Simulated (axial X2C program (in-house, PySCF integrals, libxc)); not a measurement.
# AtCa: properties at the nuclei

Aim: properties at the nuclei of AtCa, with spin–orbit coupling in the Hamiltonian from the start.

Program: an in-house X2C program for linear molecules on PySCF integrals. Level of theory: two-component X2C with atomic mean-field terms, At dyall-cv3z, Ca dyall-cv3z. These are calculated values, not measurements.

## (1) Set-up

File task.json:

```json
{"zs": [85, 20], "q": 0, "bas": ["dyall-cv3z", "dyall-cv3z"], "r0": 3.18, "levels": ["PBE0", "HF", "LDA", "TPSSh", "B3LYP"], "nst": 3}
```

Keys: zs atomic numbers; q charge; bas basis sets; r0 starting distance in Å; levels methods (HF also brings MP2); nst determinants followed.

Command:

```bash
python soeom.py task.json out
```

Nuclei are Gaussian, cores are contracted, and the Gaunt term is on.

## (2) Expectation values, lowest determinant

R = 2.933 Å. State: Ω = 1/2 (excess of +ω over −ω: ω = 1/2).

Output of the PBE0 run:

```text
two-component X2C + atomic mean field  PBE0
basis functions 253  fitting functions 1161  grid points 5802
iter        total energy     max residual
   1     -23564.950227793     2.94e-05
   2     -23564.950227793     2.07e-06
converged
one-electron -32754.36259596  Coulomb 9363.15534945  exact exchange -112.58604594  xc functional -344.76654925  nuclear repulsion 306.71710145  atomic mean-field constant -23.10748753
```

The highest occupied spinor is 67% Ca s, 20% Ca p, 6% At p.

| level | Eeff magnitude (GV/cm) | Ws magnitude At (kHz) | A∥/gI At (MHz) | qzz At (a.u.) | A∥/gI Ca (MHz) | qzz Ca (a.u.) | μ (D) |
| --- | --- | --- | --- | --- | --- | --- | --- |
| PBE0 | 9.05 | 22.8 | 370 | 2.70 | 1090 | -0.63 | 4.02 |
| HF | 8.6 | 21.4 | 300 | 1.69 | 1030 | -0.79 | 4.06 |
| LDA | 8.63 | 21.6 | 471 | 2.74 | 1210 | -0.55 | 4.16 |
| TPSSh | 8.23 | 20.6 | 355 | 2.76 | 1020 | -0.60 | 3.71 |
| B3LYP | 8.92 | 22.4 | 392 | 2.54 | 1190 | -0.61 | 4.30 |

Eeff is the effective electric field on the electron dipole moment in this Ω state and Ws the scalar–pseudoscalar constant (defined with the proton number Z and per Ω); A∥ is the parallel hyperfine constant, which follows by multiplying with the nuclear g factor gI = μI/(I μN); qzz is the electric field gradient, eQq0 = 234.96 MHz × Q/barn × qzz; μ is positive if Ca is the positive end. The operators were transformed with the bare-nucleus X2C matrices.

## (3) Expectation values, a higher determinant

R = 2.933 Å. State: Ω = 3/2 (excess of +ω over −ω: ω = 3/2), 1.76 eV above the lowest in the PBE0 search for states (made at or near this distance, with looser thresholds).

Output of the PBE0 run:

```text
two-component X2C + atomic mean field  PBE0
basis functions 253  fitting functions 1161  grid points 5802
iter        total energy     max residual
   1     -23564.885583626     4.88e-05
   2     -23564.885583629     7.62e-06
converged
one-electron -32754.63021206  Coulomb 9363.52065003  exact exchange -112.59093528  xc functional -344.79470024  nuclear repulsion 306.71710145  atomic mean-field constant -23.10748753
```

The highest occupied spinor is 52% Ca p, 48% Ca d.

| level | Eeff magnitude (GV/cm) | Ws magnitude At (kHz) | A∥/gI At (MHz) | qzz At (a.u.) | A∥/gI Ca (MHz) | qzz Ca (a.u.) | μ (D) |
| --- | --- | --- | --- | --- | --- | --- | --- |
| PBE0 | 0.571 | 0.5 | 0.392 | 4.20 | 41.2 | -0.19 | 4.25 |
| HF | 0.504 | 0.439 | 25.6 | 4.05 | 53.9 | -0.09 | 4.65 |
| LDA | 0.225 | 0.226 | 2.72 | 4.59 | 56.2 | -0.22 | 3.83 |
| TPSSh | 0.383 | 0.324 | 0.372 | 4.08 | 31.4 | -0.19 | 4.12 |
| B3LYP | 0.209 | 0.17 | -3.14 | 4.09 | 46.5 | -0.21 | 4.26 |

## (4) Expectation values, a higher determinant

R = 2.933 Å. State: Ω = 5/2 (excess of +ω over −ω: ω = 5/2), 2.23 eV above the lowest in the PBE0 search for states (made at or near this distance, with looser thresholds).

Output of the PBE0 run:

```text
two-component X2C + atomic mean field  PBE0
basis functions 253  fitting functions 1161  grid points 5802
iter        total energy     max residual
   1     -23564.868442034     5.18e-05
   2     -23564.868442035     3.05e-06
converged
one-electron -32758.45817708  Coulomb 9367.44736799  exact exchange -112.61038794  xc functional -344.85685892  nuclear repulsion 306.71710145  atomic mean-field constant -23.10748753
```

The highest occupied spinor is 100% Ca d.

| level | Eeff magnitude (GV/cm) | Ws magnitude At (kHz) | A∥/gI At (MHz) | qzz At (a.u.) | A∥/gI Ca (MHz) | qzz Ca (a.u.) | μ (D) |
| --- | --- | --- | --- | --- | --- | --- | --- |
| PBE0 | 0.927 | 0.522 | 2.4 | 3.37 | 19.8 | 0.02 | 8.17 |
| HF | 2.98 | 1.6 | -12 | 1.66 | -8.75 | -0.10 | 9.34 |
| LDA | 0.682 | 0.399 | 3.35 | 4.14 | 35.6 | 0.08 | 7.40 |
| TPSSh | 0.834 | 0.473 | 4.11 | 3.35 | 16.1 | 0.02 | 8.01 |
| B3LYP | 0.224 | 0.14 | 0.412 | 3.49 | 23.5 | 0.05 | 7.96 |

## (5) Summary of results

| quantity | value |
| --- | --- |
| lowest determinant | Ω = 1/2 (excess of +ω over −ω: ω = 1/2) |
| Eeff magnitude (GV/cm), PBE0 | 9.05 |
| Ws magnitude At (kHz), PBE0 | 22.8 |
| A∥/gI At (MHz), PBE0 | 370 |
| qzz At (a.u.), PBE0 | 2.70 |
| higher determinant | Ω = 3/2 (excess of +ω over −ω: ω = 3/2) |
| Eeff magnitude (GV/cm), PBE0, higher determinant | 0.571 |
| Ws magnitude At (kHz), PBE0, higher determinant | 0.5 |
| A∥/gI At (MHz), PBE0, higher determinant | 0.392 |
| qzz At (a.u.), PBE0, higher determinant | 4.20 |
| higher determinant | Ω = 5/2 (excess of +ω over −ω: ω = 5/2) |
| Eeff magnitude (GV/cm), PBE0, higher determinant | 0.927 |
| Ws magnitude At (kHz), PBE0, higher determinant | 0.522 |
| A∥/gI At (MHz), PBE0, higher determinant | 2.4 |
| qzz At (a.u.), PBE0, higher determinant | 3.37 |

In the first state, the effective field runs from 8.23 to 9.05 GV/cm over the mean-field levels. The expectation values come from single determinants, which for open shells can mix terms of unlike spin or miss the lowest Ω, so a determinant need not be a state. Eeff is the effective electric field on the electron dipole moment in this Ω state and Ws the scalar–pseudoscalar constant (defined with the proton number Z and per Ω); A∥ is the parallel hyperfine constant, which follows by multiplying with the nuclear g factor gI = μI/(I μN); qzz is the electric field gradient, eQq0 = 234.96 MHz × Q/barn × qzz; μ is positive if Ca is the positive end. The operators were transformed with the bare-nucleus X2C matrices.

Timing: 3 timed runs behind this (inputs of 2 atoms) took 5.5 to 5.9 s of wall time each, on one thread of Intel Xeon 6975P-C (Granite Rapids). The hosts were shared with other jobs, which can slow a run.
